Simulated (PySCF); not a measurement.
# Sr²⁺: basis, grid and Hamiltonian, part 2 of 3

PySCF 2.14.0; each run moves one setting of the base script, with the edits that it forces. The steps go on from the part before.

### Step 4. Ano-rcc-vdzp

Edit 2 changes basis set: cc-pvtz-dk → ano-rcc-vdzp.

File input.py:

```python
from pyscf import gto, scf, mcscf

mol = gto.M(
    atom='Sr 0 0 0',
    basis='ano-rcc-vdzp',
    charge=2,
    spin=0,
    verbose=4,
)
mf = scf.RHF(mol)
mf = mf.sfx2c1e()
mf.kernel()
mc = mcscf.CASCI(mf, 8, 6)
mc.kernel()
mc.analyze()
mf.dip_moment()
print('orbital energies (hartree):', mf.mo_energy[..., max(0, mol.nelec[1]-3):mol.nelec[0]+3].round(4))
```

Command:

```console
$ OMP_NUM_THREADS=1 python input.py
```

Output:

```text
[... 13 set-up lines left out, the same as in an earlier log ...]
number of shells = 3
number of NR pGTOs = 140
number of NR cGTOs = 31
basis = ano-rcc-vdzp
[... 22 set-up lines left out, the same as in an earlier log ...]
init E= -3177.26822412667
  HOMO = -1.0871588472407  LUMO = -0.17887574198077  gap/eV = 24.71564
cycle= 1 E= -3176.70819356102  delta_E= 0.56  |g|= 0.0813  |ddm|=    2
  HOMO = -1.59480328798478  LUMO = -0.385325764963231  gap/eV = 32.91156
cycle= 2 E= -3176.71028877805  delta_E= -0.0021  |g|= 0.0175  |ddm|= 0.0756
  HOMO = -1.58267496185796  LUMO = -0.38291333560902  gap/eV = 32.64718
cycle= 3 E= -3176.71032495  delta_E= -3.62e-05  |g|= 0.00159  |ddm|= 0.00703
  HOMO = -1.58198935684687  LUMO = -0.382660250723311  gap/eV = 32.63541
cycle= 4 E= -3176.71032583887  delta_E= -8.89e-07  |g|= 9.43e-05  |ddm|= 0.00165
  HOMO = -1.58202918717643  LUMO = -0.382660819522405  gap/eV = 32.63648
cycle= 5 E= -3176.7103258411  delta_E= -2.23e-09  |g|= 3.35e-06  |ddm|= 8.09e-05
  HOMO = -1.58203025497713  LUMO = -0.382660763563146  gap/eV = 32.63651
cycle= 6 E= -3176.7103258411  delta_E= -3.18e-12  |g|= 6.47e-08  |ddm|= 2.39e-06
  HOMO = -1.58203027388461  LUMO = -0.382660765886321  gap/eV = 32.63651
Extra cycle  E= -3176.7103258411  delta_E=    0  |g|= 7.81e-09  |ddm|= 3.6e-08
converged SCF energy = -3176.7103258411

******** <class 'pyscf.mcscf.casci.CASCI'> ********
CAS (3e+3e, 8o), ncore = 15, nvir = 8
natorb = False
canonicalization = True
sorting_mo_energy = False
******** <class 'pyscf.fci.direct_spin1.FCISolver'> ********
max. cycles = 200
conv_tol = 1e-08
davidson only = False
linear dependence = 1e-12
level shift = 0.001
max iter space = 12
nroots = 1
pspace_size = 400
spin = None
Density matrix diagonal elements [1.99986585e+00 1.99986585e+00 1.99986585e+00 9.23612287e-05
 7.93018804e-05 7.93018703e-05 7.93018687e-05 7.21897779e-05]
CASCI converged
CASCI E = -3176.71080463152  E(CI) = -17.8230873612938  S^2 = 0.0000000
Natural occ [1.99986638e+00 1.99986638e+00 1.99986638e+00 1.64547896e-04
 7.87651614e-05 7.87651581e-05 7.87651575e-05 3.11078154e-09]
Natural orbital (expansion on meta-Lowdin AOs) in CAS space
               #1        #2        #3        #4        #5
0 Sr 1s          0.00000   0.00000  -0.00000   0.00011   0.00000
0 Sr 2s          0.00000   0.00000  -0.00000   0.00060   0.00000
0 Sr 3s          0.00000   0.00000  -0.00000   0.00095   0.00000
0 Sr 4s         -0.00000  -0.00000   0.00000  -0.00021  -0.00000
0 Sr 5s          0.00000   0.00000  -0.00000   0.65948   0.00000
0 Sr 6s          0.00000   0.00000  -0.00000  -0.75172   0.00000
0 Sr 2px         0.00000  -0.00002   0.00001  -0.00000  -0.00001
0 Sr 2py        -0.00002   0.00000   0.00001   0.00000  -0.00000
0 Sr 2pz        -0.00001  -0.00001  -0.00002   0.00000   0.00000
0 Sr 3px        -0.00001   0.00140  -0.00105  -0.00000   0.00001
0 Sr 3py         0.00165  -0.00035  -0.00048   0.00000   0.00000
0 Sr 3pz         0.00060   0.00100   0.00131  -0.00000  -0.00000
0 Sr 4px        -0.00805   0.79861  -0.60166  -0.00000   0.01020
0 Sr 4py         0.94033  -0.19850  -0.27605  -0.00000   0.00302
0 Sr 4pz         0.33992   0.56803   0.74942  -0.00000  -0.00377
0 Sr 5px        -0.00009   0.00908  -0.00684  -0.00000  -0.90366
0 Sr 5py         0.01069  -0.00226  -0.00314  -0.00000  -0.26776
0 Sr 5pz         0.00386   0.00646   0.00852  -0.00000   0.33374
0 Sr 6px         0.00005  -0.00483   0.00364  -0.00000  -0.01264
0 Sr 6py        -0.00569   0.00120   0.00167  -0.00000  -0.00375
0 Sr 6pz        -0.00206  -0.00343  -0.00453  -0.00000   0.00467
0 Sr 3dxy        0.00000   0.00000  -0.00000  -0.00000   0.00000
0 Sr 3dyz       -0.00000  -0.00000  -0.00000   0.00000   0.00000
0 Sr 3dz^2      -0.00000   0.00000  -0.00000   0.00000   0.00000
0 Sr 3dxz       -0.00000  -0.00000   0.00000  -0.00000  -0.00000
0 Sr 3dx2-y2    -0.00000   0.00000  -0.00000   0.00000  -0.00000
0 Sr 4dxy        0.00000   0.00000  -0.00000   0.00000  -0.00000
0 Sr 4dyz        0.00000   0.00000   0.00000   0.00000  -0.00000
0 Sr 4dz^2       0.00000  -0.00000   0.00000   0.00000  -0.00000
0 Sr 4dxz       -0.00000   0.00000   0.00000   0.00000   0.00000
0 Sr 4dx2-y2     0.00000  -0.00000   0.00000   0.00000  -0.00000
               #6        #7        #8
0 Sr 1s          0.00000   0.00000   0.00014
0 Sr 2s          0.00000   0.00000   0.00076
0 Sr 3s          0.00000   0.00000   0.00132
0 Sr 4s         -0.00000  -0.00000  -0.00309
0 Sr 5s          0.00000   0.00000   0.75172
0 Sr 6s          0.00000   0.00000   0.65948
0 Sr 2px        -0.00000  -0.00000  -0.00000
0 Sr 2py        -0.00000   0.00000   0.00000
0 Sr 2pz        -0.00000  -0.00000  -0.00000
0 Sr 3px         0.00000   0.00000  -0.00000
0 Sr 3py         0.00000  -0.00001  -0.00000
0 Sr 3pz         0.00001   0.00000  -0.00000
0 Sr 4px         0.00203   0.00438  -0.00000
0 Sr 4py         0.00530  -0.00949  -0.00000
0 Sr 4pz         0.00975   0.00425  -0.00000
0 Sr 5px        -0.17977  -0.38828   0.00000
0 Sr 5py        -0.47009   0.84083   0.00000
0 Sr 5pz        -0.86393  -0.37672   0.00000
0 Sr 6px        -0.00252  -0.00543  -0.00000
0 Sr 6py        -0.00658   0.01176  -0.00000
0 Sr 6pz        -0.01209  -0.00527  -0.00000
0 Sr 3dxy        0.00000  -0.00000  -0.00000
0 Sr 3dyz        0.00000  -0.00000   0.00000
0 Sr 3dz^2      -0.00000   0.00000   0.00000
0 Sr 3dxz       -0.00000   0.00000   0.00000
0 Sr 3dx2-y2    -0.00000   0.00000   0.00000
0 Sr 4dxy        0.00000   0.00000  -0.00000
0 Sr 4dyz        0.00000  -0.00000  -0.00000
0 Sr 4dz^2       0.00000   0.00000  -0.00000
0 Sr 4dxz       -0.00000   0.00000  -0.00000
0 Sr 4dx2-y2     0.00000   0.00000  -0.00000
<mo_coeff-mcscf|mo_coeff-hf>  1      1        1.00000000
<mo_coeff-mcscf|mo_coeff-hf>  2      2        1.00000000
<mo_coeff-mcscf|mo_coeff-hf>  3      4        0.94286355
<mo_coeff-mcscf|mo_coeff-hf>  4      3        0.97814271
<mo_coeff-mcscf|mo_coeff-hf>  5      5        0.93415883
<mo_coeff-mcscf|mo_coeff-hf>  6      6        1.00000000
<mo_coeff-mcscf|mo_coeff-hf>  7      7        0.85436745
<mo_coeff-mcscf|mo_coeff-hf>  7      9        0.46318434
<mo_coeff-mcscf|mo_coeff-hf>  8      8        0.90923400
<mo_coeff-mcscf|mo_coeff-hf>  8      9        0.41550425
<mo_coeff-mcscf|mo_coeff-hf>  9      7       -0.51904383
<mo_coeff-mcscf|mo_coeff-hf>  9      9        0.78282596
<mo_coeff-mcscf|mo_coeff-hf>  10     10       0.79718660
<mo_coeff-mcscf|mo_coeff-hf>  10     13      -0.47100388
<mo_coeff-mcscf|mo_coeff-hf>  11     11       0.40865477
<mo_coeff-mcscf|mo_coeff-hf>  11     12       0.71645847
<mo_coeff-mcscf|mo_coeff-hf>  12     11       0.82653272
<mo_coeff-mcscf|mo_coeff-hf>  12     12      -0.53247526
<mo_coeff-mcscf|mo_coeff-hf>  13     10       0.41585838
<mo_coeff-mcscf|mo_coeff-hf>  13     12       0.43091630
<mo_coeff-mcscf|mo_coeff-hf>  13     13       0.73229421
<mo_coeff-mcscf|mo_coeff-hf>  14     14       0.89749699
<mo_coeff-mcscf|mo_coeff-hf>  15     15       1.00000000
<mo_coeff-mcscf|mo_coeff-hf>  16     16       1.00000000
<mo_coeff-mcscf|mo_coeff-hf>  17     17       1.00000000
<mo_coeff-mcscf|mo_coeff-hf>  18     18       1.00000000
<mo_coeff-mcscf|mo_coeff-hf>  19     19       1.00000000
<mo_coeff-mcscf|mo_coeff-hf>  20     20       1.00000000
<mo_coeff-mcscf|mo_coeff-hf>  21     21       1.00000000
<mo_coeff-mcscf|mo_coeff-hf>  22     22       1.00000000
<mo_coeff-mcscf|mo_coeff-hf>  23     23       1.00000000
<mo_coeff-mcscf|mo_coeff-hf>  24     24       0.97070433
<mo_coeff-mcscf|mo_coeff-hf>  25     25       0.96518385
<mo_coeff-mcscf|mo_coeff-hf>  26     26       0.95615515
<mo_coeff-mcscf|mo_coeff-hf>  27     27       0.95631370
<mo_coeff-mcscf|mo_coeff-hf>  28     28       0.98877762
<mo_coeff-mcscf|mo_coeff-hf>  29     29       0.69720265
<mo_coeff-mcscf|mo_coeff-hf>  29     30      -0.69688782
<mo_coeff-mcscf|mo_coeff-hf>  30     29       0.69014668
<mo_coeff-mcscf|mo_coeff-hf>  30     30       0.58906520
<mo_coeff-mcscf|mo_coeff-hf>  30     31       0.42035669
<mo_coeff-mcscf|mo_coeff-hf>  31     30      -0.40908380
<mo_coeff-mcscf|mo_coeff-hf>  31     31       0.89165263
** Largest CI components **
  [alpha occ-orbitals] [beta occ-orbitals]            CI coefficient
  [0 1 2]              [0 1 2]                         0.999899092008
 ** Mulliken pop on meta-lowdin orthogonal AOs  **
 ** Mulliken pop  **
pop of  0 Sr 1s           2.00000
pop of  0 Sr 2s           2.00000
pop of  0 Sr 3s           1.99999
pop of  0 Sr 4s           1.99998
pop of  0 Sr 5s           0.00009
pop of  0 Sr 6s           0.00010
pop of  0 Sr 2px          2.00000
pop of  0 Sr 2py          2.00000
pop of  0 Sr 2pz          2.00000
pop of  0 Sr 3px          2.00000
pop of  0 Sr 3py          2.00000
pop of  0 Sr 3pz          2.00000
pop of  0 Sr 4px          1.99953
pop of  0 Sr 4py          1.99953
pop of  0 Sr 4pz          1.99953
pop of  0 Sr 5px          0.00034
pop of  0 Sr 5py          0.00034
pop of  0 Sr 5pz          0.00034
pop of  0 Sr 6px          0.00007
pop of  0 Sr 6py          0.00007
pop of  0 Sr 6pz          0.00007
pop of  0 Sr 3dxy         2.00000
pop of  0 Sr 3dyz         2.00000
pop of  0 Sr 3dz^2        2.00000
pop of  0 Sr 3dxz         2.00000
pop of  0 Sr 3dx2-y2      2.00000
pop of  0 Sr 4dxy         0.00000
pop of  0 Sr 4dyz         0.00000
pop of  0 Sr 4dz^2        0.00000
pop of  0 Sr 4dxz         0.00000
pop of  0 Sr 4dx2-y2      0.00000
 ** Mulliken atomic charges  **
charge of    0Sr =      2.00000
Mulliken spin population analysis on meta-Lowdin AOs:
 ** Mulliken pop on meta-lowdin orthogonal AOs  **
 ** Mulliken pop  **
pop of  0 Sr 1s           0.00000
pop of  0 Sr 2s           0.00000
pop of  0 Sr 3s           0.00000
pop of  0 Sr 4s           0.00000
pop of  0 Sr 5s           0.00000
pop of  0 Sr 6s           0.00000
pop of  0 Sr 2px         -0.00000
pop of  0 Sr 2py          0.00000
pop of  0 Sr 2pz          0.00000
pop of  0 Sr 3px         -0.00000
pop of  0 Sr 3py          0.00000
pop of  0 Sr 3pz         -0.00000
pop of  0 Sr 4px          0.00000
pop of  0 Sr 4py          0.00000
pop of  0 Sr 4pz          0.00000
pop of  0 Sr 5px         -0.00000
pop of  0 Sr 5py         -0.00000
pop of  0 Sr 5pz          0.00000
pop of  0 Sr 6px         -0.00000
pop of  0 Sr 6py          0.00000
pop of  0 Sr 6pz         -0.00000
pop of  0 Sr 3dxy        -0.00000
pop of  0 Sr 3dyz        -0.00000
pop of  0 Sr 3dz^2       -0.00000
pop of  0 Sr 3dxz         0.00000
pop of  0 Sr 3dx2-y2     -0.00000
pop of  0 Sr 4dxy         0.00000
pop of  0 Sr 4dyz        -0.00000
pop of  0 Sr 4dz^2       -0.00000
pop of  0 Sr 4dxz         0.00000
pop of  0 Sr 4dx2-y2      0.00000
 ** Mulliken atomic charges  **
charge of    0Sr =     38.00000
spop of 0 Sr 1s         0.00000
spop of 0 Sr 2s         0.00000
spop of 0 Sr 3s         0.00000
spop of 0 Sr 4s         0.00000
spop of 0 Sr 5s         0.00000
spop of 0 Sr 6s         0.00000
spop of 0 Sr 2px       -0.00000
spop of 0 Sr 2py        0.00000
spop of 0 Sr 2pz        0.00000
spop of 0 Sr 3px       -0.00000
spop of 0 Sr 3py        0.00000
spop of 0 Sr 3pz       -0.00000
spop of 0 Sr 4px        0.00000
spop of 0 Sr 4py        0.00000
spop of 0 Sr 4pz        0.00000
spop of 0 Sr 5px       -0.00000
spop of 0 Sr 5py       -0.00000
spop of 0 Sr 5pz        0.00000
spop of 0 Sr 6px       -0.00000
spop of 0 Sr 6py        0.00000
spop of 0 Sr 6pz       -0.00000
spop of 0 Sr 3dxy      -0.00000
spop of 0 Sr 3dyz      -0.00000
spop of 0 Sr 3dz^2     -0.00000
spop of 0 Sr 3dxz       0.00000
spop of 0 Sr 3dx2-y2   -0.00000
spop of 0 Sr 4dxy       0.00000
spop of 0 Sr 4dyz      -0.00000
spop of 0 Sr 4dz^2     -0.00000
spop of 0 Sr 4dxz       0.00000
spop of 0 Sr 4dx2-y2    0.00000
Mulliken atomic spins:
spin of  0Sr =      0.00000
Dipole moment(X, Y, Z, Debye): -0.00000,  0.00000, -0.00000
orbital energies (hartree): [-1.582  -1.582  -1.582  -0.3827 -0.2823 -0.2823]
```

Wall time 2.4 s (1 thread of Arm Neoverse V1, shared host).

Result: E(SCF) = -3176.710326 Eh (+0.2520 eV from the base), 6 cycles, E(CAS) − E(SCF) = -0.00048 Eh.

Natural occupations of the active orbitals: 2.00, 2.00, 2.00, 0.00, 0.00, 0.00, 0.00, 0.00. All lie within 0.1 of a whole number.

(Part 2 of 3 ends here.)
